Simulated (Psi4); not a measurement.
# CCSD/def2-SVP run of CH4AlClO (SMILES C[O][AlH][Cl]), part 2 of 2

Psi4 1.11.

### Step 3. The distorted shape at the same level

input.in

```
memory 1600 mb

molecule {
  0 1
  C     -0.054709     1.465308     0.392253
  O      0.458391     0.266708    -0.116747
  Al    -0.083509    -1.304992    -0.297347
  Cl    -2.015909    -1.793092     0.353653
  H     -0.068509     2.227108    -0.393247
  H     -1.073409     1.350908     0.779253
  H      0.583291     1.827308     1.204253
  H      1.038000    -2.593300    -1.072900
  symmetry c1
}

set basis def2-SVP
set reference rhf
set puream true
set scf_type pk
set num_frozen_docc 12

energy("ccsd")
```

Started as:

```bash
$ psi4 -n 1 input.in input.out
```

input.out:

```text
Psi4 1.11 release

   => Loading Basis Set <=

    Name: DEF2-SVP
    Role: ORBITAL
    Keyword: BASIS

         ---------------------------------------------------------
                                   SCF
                              RHF Reference
                        1 Threads,   1525 MiB Core
         ---------------------------------------------------------

  ==> Geometry <==

    Molecular point group: c1
    Full point group: C1

    Geometry (in Angstrom), charge = 0, multiplicity = 1:

       Center              X                  Y                   Z               Mass
    ------------   -----------------  -----------------  -----------------  -----------------
         C            0.643216664111     2.244537738161     0.310264029497    12.000000000000
         O            1.156316664111     1.045937738161    -0.198735970503    15.994914619570
         AL           0.614416664111    -0.525762261839    -0.379335970503    26.981538530000
         CL          -1.317983335889    -1.013862261839     0.271664029497    34.968852682000
         H            0.629416664111     3.006337738161    -0.475235970503     1.007825032230
         H           -0.375483335889     2.130137738161     0.697264029497     1.007825032230
         H            1.281216664111     2.606537738161     1.122264029497     1.007825032230
         H            1.735925664111    -1.814070261839    -1.154888970503     1.007825032230

  Running in c1 symmetry.

  Rotational constants: A =      0.30009  B =      0.08235  C =      0.06541 [cm^-1]
  Rotational constants: A =   8996.47810  B =   2468.84532  C =   1960.98779 [MHz]
  Nuclear repulsion =  194.892415316106252

  Charge       = 0
  Multiplicity = 1
  Electrons    = 48
  Nalpha       = 24
  Nbeta        = 24

  ==> Algorithm <==

  SCF Algorithm Type is PK.
  DIIS enabled.
  MOM disabled.
  Fractional occupation disabled.
  Guess Type is SAD.
  Energy threshold   = 1.00e-08
  Density threshold  = 1.00e-08
  Integral threshold = 1.00e-12

  ==> Primary Basis <==

  Basis Set: DEF2-SVP
    Blend: DEF2-SVP
    Number of shells: 40
    Number of basis functions: 84
    Number of Cartesian functions: 88
    Spherical Harmonics?: true
    Max angular momentum: 2

  ==> Integral Setup <==

  Using in-core PK algorithm.
   Calculation information:
      Number of atoms:                   8
      Number of AO shells:              40
      Number of primitives:             80
      Number of atomic orbitals:        88
      Number of basis functions:        84

      Integral cutoff                 1.00e-12
      Number of threads:                 1

  Performing in-core PK
  Using 12748470 doubles for integral storage.
  We computed 284295 shell quartets total.
  Whereas there are 336610 unique shell quartets.

  ==> DiskJK: Disk-Based J/K Matrices <==

    J tasked:                  Yes
    K tasked:                  Yes
    wK tasked:                  No
    Memory [MiB]:             1144
    Schwarz Cutoff:          1E-12

  Minimum eigenvalue in the overlap matrix is 1.1346986683E-02.
  Reciprocal condition number of the overlap matrix is 2.1988062359E-03.
    Using symmetric orthogonalization.

  ==> Pre-Iterations <==

  SCF Guess: Superposition of Atomic Densities via on-the-fly atomic UHF (no occupation information).

   -------------------------
    Irrep   Nso     Nmo
   -------------------------
     A         84      84
   -------------------------
    Total      84      84
   -------------------------

  ==> Iterations <==

                        Total Energy        Delta E     RMS |[F,P]|

   @RHF iter SAD:  -815.25880263682416   -8.15259e+02   0.00000e+00
   @RHF iter   1:  -816.17452561844857   -9.15723e-01   5.12911e-03 ADIIS/DIIS
   @RHF iter   2:  -816.23435336520708   -5.98277e-02   3.27504e-03 ADIIS/DIIS
   @RHF iter   3:  -816.26257643610143   -2.82231e-02   4.39285e-04 ADIIS/DIIS
   @RHF iter   4:  -816.26343332810018   -8.56892e-04   1.05345e-04 ADIIS/DIIS
   @RHF iter   5:  -816.26348932577446   -5.59977e-05   2.03451e-05 DIIS
   @RHF iter   6:  -816.26349216108770   -2.83531e-06   4.99504e-06 DIIS
   @RHF iter   7:  -816.26349239933143   -2.38244e-07   1.40337e-06 DIIS
   @RHF iter   8:  -816.26349241851040   -1.91790e-08   4.07516e-07 DIIS
   @RHF iter   9:  -816.26349242013771   -1.62731e-09   7.33299e-08 DIIS
   @RHF iter  10:  -816.26349242018784   -5.01359e-11   1.65403e-08 DIIS
   @RHF iter  11:  -816.26349242019046   -2.61480e-12   4.45680e-09 DIIS
  Energy and wave function converged.

  ==> Post-Iterations <==

    Orbital Energies [Eh]
    ---------------------

    Doubly Occupied:

       1A   -104.782162     2A    -58.514800     3A    -20.543147
       4A    -11.289239     5A    -10.546066     6A     -8.020328
       7A     -8.018431     8A     -8.018279     9A     -4.942126
      10A     -3.262234    11A     -3.260942    12A     -3.258153
      13A     -1.321814    14A     -1.077419    15A     -0.915945
      16A     -0.667136    17A     -0.629231    18A     -0.624182
      19A     -0.546911    20A     -0.478998    21A     -0.475580
      22A     -0.461611    23A     -0.455258    24A     -0.425519

    Virtual:

      25A      0.078264    26A      0.096258    27A      0.169650
      28A      0.182217    29A      0.244629    30A      0.247471
      31A      0.263704    32A      0.287357    33A      0.361830
      34A      0.440467    35A      0.462168    36A      0.534606
      37A      0.553787    38A      0.603850    39A      0.637343
      40A      0.638701    41A      0.672504    42A      0.685131
      43A      0.810698    44A      0.826631    45A      0.850618
      46A      0.862718    47A      0.889768    48A      0.896451
      49A      0.963043    50A      1.014449    51A      1.045808
      52A      1.061726    53A      1.090492    54A      1.137653
      55A      1.222289    56A      1.230477    57A      1.264443
      58A      1.268925    59A      1.371562    60A      1.454872
      61A      1.606099    62A      1.611501    63A      1.741859
      64A      1.748279    65A      1.768737    66A      1.794444
      67A      1.868283    68A      1.999778    69A      2.026133
      70A      2.100742    71A      2.116575    72A      2.163643
      73A      2.294749    74A      2.534992    75A      2.629413
      76A      2.647366    77A      3.010733    78A      3.012456
      79A      3.138448    80A      3.216132    81A      3.225932
      82A      3.404427    83A      3.572947    84A      3.750702

    Final Occupation by Irrep:
              A
    DOCC [    24 ]
    NA   [    24 ]
    NB   [    24 ]

  @RHF Final Energy:  -816.26349242019046

   => Energetics <=

    Nuclear Repulsion Energy =            194.8924153161062520
    One-Electron Energy =               -1517.2407920711189036
    Two-Electron Energy =                 506.0848843348221635
    Total Energy =                       -816.2634924201904596

Computation Completed

Properties will be evaluated at   0.000000,   0.000000,   0.000000 [a0]

Properties computed using the SCF density matrix

 Multipole Moments:

 ------------------------------------------------------------------------------------
     Multipole            Electronic (a.u.)      Nuclear  (a.u.)        Total (a.u.)
 ------------------------------------------------------------------------------------

 L = 1.  Multiply by 2.5417464519 to convert [e a0] to [Debye]
 Dipole X            :         -3.7077124            3.7087933            0.0010809
 Dipole Y            :         -6.4243504            6.9789540            0.5546037
 Dipole Z            :         -0.1397991            0.2797180            0.1399189
 Magnitude           :                                                    0.5719823

 ------------------------------------------------------------------------------------

	total time  =          1 seconds =       0.02 minutes
 MINTS: Wrapper to libmints.

   Calculation information:
      Number of threads:                 1
      Number of atoms:                   8
      Number of AO shells:              40
      Number of SO shells:              40
      Number of primitives:             80
      Number of atomic orbitals:        88
      Number of basis functions:        84

      Number of irreps:                  1
      Integral cutoff                 1.00e-12
      Number of functions per irrep: [  84 ]

 OEINTS: Overlap, kinetic, potential, dipole, and quadrupole integrals
         stored in file 35.

      Computing two-electron integrals...done
      Computed 5159514 non-zero two-electron integrals.
        Stored in file 33.

	Wfn Parameters:
	--------------------
	Wavefunction         = CCSD
	Number of irreps     = 1
	Number of MOs        = 84
	Number of active MOs = 72
	AO-Basis             = NONE
	Semicanonical        = false
	Reference            = RHF
	Print Level          = 1

	IRREP	# MOs	# FZDC	# DOCC	# SOCC	# VIRT	# FZVR
	-----	-----	------	------	------	------	------
	 A	   84	    12	    12	    0	    60	    0
	Transforming integrals...
	IWL integrals will be deleted.
	(OO|OO)...
	Presorting SO-basis two-electron integrals.
	Sorting File: SO Ints (nn|nn) nbuckets = 1
	Constructing frozen core operators
	Starting first half-transformation.
	Sorting half-transformed integrals.
	First half integral transformation complete.
	Starting second half-transformation.
	Two-electron integral transformation complete.
	(OO|OV)...
	Starting second half-transformation.
	Two-electron integral transformation complete.
	(OO|VV)...
	Starting second half-transformation.
	Two-electron integral transformation complete.
	(OV|OO)...
	Starting first half-transformation.
	Sorting half-transformed integrals.
	First half integral transformation complete.
	Starting second half-transformation.
	Two-electron integral transformation complete.
	(OV|OV)...
	Starting second half-transformation.
	Two-electron integral transformation complete.
	(OV|VV)...
	Starting second half-transformation.
	Two-electron integral transformation complete.
	(VV|OO)...
	Starting first half-transformation.
	Sorting half-transformed integrals.
	First half integral transformation complete.
	Starting second half-transformation.
	Two-electron integral transformation complete.
	(VV|OV)...
	Starting second half-transformation.
	Two-electron integral transformation complete.
	(VV|VV)...
	Starting second half-transformation.
	Two-electron integral transformation complete.
	Frozen core energy     =   -918.59023846671880

	Size of irrep 0 of <ab|cd> integrals:     12.960 (MW) /    103.680 (MB)
	Total:                                    12.960 (MW) /    103.680 (MB)

	Size of irrep 0 of <ia|bc> integrals:      2.592 (MW) /     20.736 (MB)
	Total:                                     2.592 (MW) /     20.736 (MB)

	Size of irrep 0 of tijab amplitudes:       0.518 (MW) /      4.147 (MB)
	Total:                                     0.518 (MW) /      4.147 (MB)

	Nuclear Rep. energy          =    194.89241531610625
	SCF energy                   =   -816.26349242019046
	One-electron energy          =   -168.97213105253283
	Two-electron energy          =     76.40646178295343
	Reference energy             =   -816.26349242019194

	total time  =          2 seconds =       0.03 minutes
            **************************
            *                        *
            *        CCENERGY        *
            *                        *
            **************************

    Nuclear Rep. energy (wfn)     =  194.892415316106252
    SCF energy          (wfn)     = -816.263492420190460
    Reference energy    (file100) = -816.263492420191938

    Input parameters:
    -----------------
    Wave function   =     CCSD
    Reference wfn   =     RHF
    Brueckner       =     No
    Memory (Mbytes) =     1600.0
    Maxiter         =     50
    R_Convergence   =     1.0e-07
    E_Convergence   =     1.0e-06
    Restart         =     Yes
    DIIS            =     Yes
    AO Basis        =     NONE
    ABCD            =     NEW
    Cache Level     =     2
    Cache Type      =     LOW
    Print Level     =     1
    Num. of threads =     1
    # Amps to Print =     10
    Print MP2 Amps? =     No
    Analyze T2 Amps =     No
    Print Pair Ener =     No
    Local CC        =     No
    SCS-MP2         =     False
    SCSN-MP2        =     False
    SCS-CCSD        =     False

MP2 correlation energy -0.5189051208104856
                Solving CC Amplitude Equations
                ------------------------------
  Iter             Energy              RMS        T1Diag      D1Diag    New D1Diag    D2Diag
  ----     ---------------------    ---------   ----------  ----------  ----------   --------
     0        -0.518905120810486    0.000e+00    0.000000    0.000000    0.000000    0.120956
     1        -0.542796861437091    7.294e-02    0.009302    0.029811    0.029811    0.141548
     2        -0.556466589535235    2.565e-02    0.009822    0.030527    0.030527    0.153100
     3        -0.560005969877158    1.253e-02    0.011815    0.038756    0.038756    0.159310
     4        -0.559880941389478    3.171e-03    0.012316    0.041033    0.041033    0.160709
     5        -0.559882864938881    1.341e-03    0.012524    0.042281    0.042281    0.161071
     6        -0.559889043391866    4.468e-04    0.012604    0.042788    0.042788    0.161118
     7        -0.559879544001894    1.538e-04    0.012622    0.042930    0.042930    0.161099
     8        -0.559879546343513    4.805e-05    0.012627    0.042975    0.042975    0.161092
     9        -0.559880719112339    1.559e-05    0.012628    0.042984    0.042984    0.161090
    10        -0.559880169383041    6.017e-06    0.012628    0.042988    0.042988    0.161089
    11        -0.559880285746460    1.891e-06    0.012628    0.042988    0.042988    0.161088
    12        -0.559880252663308    6.193e-07    0.012628    0.042988    0.042988    0.161088
    13        -0.559880263132753    2.240e-07    0.012628    0.042988    0.042988    0.161088
    14        -0.559880267879544    7.554e-08    0.012628    0.042988    0.042988    0.161088

    Iterations converged.

    Largest TIA Amplitudes:
              8   0         0.0280386344
             10   0         0.0233930817
              4   0        -0.0171606065
              6   1        -0.0115113229
              3   1        -0.0096734715
              3   8        -0.0096227937
             11   1        -0.0096217095
              9   7         0.0094662105
              5   7        -0.0089595659
              8   9         0.0079809288

    Largest TIjAb Amplitudes:
     11  11   1   1        -0.0509479569
     11  11   1   3         0.0272148776
     11  11   3   1         0.0272148776
     11  11   1   4        -0.0252683392
     11  11   4   1        -0.0252683392
      8   8  26  26        -0.0238967743
     11  11   1  18        -0.0234040188
     11  11  18   1        -0.0234040188
      8   8  28  28        -0.0230530136
     11  11   4   4        -0.0224925031

    SCF energy       (wfn)                    = -816.263492420190460
    Reference energy (file100)                = -816.263492420191938

    Opposite-spin MP2 correlation energy      =   -0.393290539434512
    Same-spin MP2 correlation energy          =   -0.125614581375974
    Singles MP2 correlation energy            =   -0.000000000000000
    MP2 correlation energy                    =   -0.518905120810486
      * MP2 total energy                      = -816.782397541002410

    Opposite-spin CCSD correlation energy     =   -0.444312622445984
    Same-spin CCSD correlation energy         =   -0.115567645433561
    Singles CCSD correlation energy           =    0.000000000000000
    CCSD correlation energy                   =   -0.559880267879544
      * CCSD total energy                     = -816.823372688071458

    Psi4 run time: 0:00:10.44
```

Wall time 11 s (1 thread of Intel Xeon 6975P-C (Granite Rapids), shared host); peak memory 0.47 GiB.

### Step 4. Outcome

This closing draws on all 2 parts.

Level: CCSD/def2-SVP, 12 core orbitals frozen.

```
                                                          quantity          value
                                         first shape: total energy  -816.84243 Eh
                  first shape: HOMO energy (Hartree–Fock orbitals)      -12.25 eV
                  first shape: LUMO energy (Hartree–Fock orbitals)        2.24 eV
                first shape: HOMO–LUMO gap (Hartree–Fock orbitals)       14.49 eV
         first shape: correlation energy (12 core orbitals frozen)     -558.6 mEh
                                        first shape: T1 diagnostic          0.012
                                     distorted shape: total energy  -816.82337 Eh
              distorted shape: HOMO energy (Hartree–Fock orbitals)      -11.58 eV
              distorted shape: LUMO energy (Hartree–Fock orbitals)        2.13 eV
            distorted shape: HOMO–LUMO gap (Hartree–Fock orbitals)       13.71 eV
     distorted shape: correlation energy (12 core orbitals frozen)     -559.9 mEh
                                    distorted shape: T1 diagnostic          0.013
energy change with the Al3–H8 bond stretched from 1.563 to 1.876 Å       0.519 eV
```

**Reading.** With the Al3–H8 bond stretched from 1.563 to 1.876 Å the energy rises by 0.52 eV (50.0 kJ/mol). The first shape isn't relaxed at this level, so the change isn't measured from a minimum.
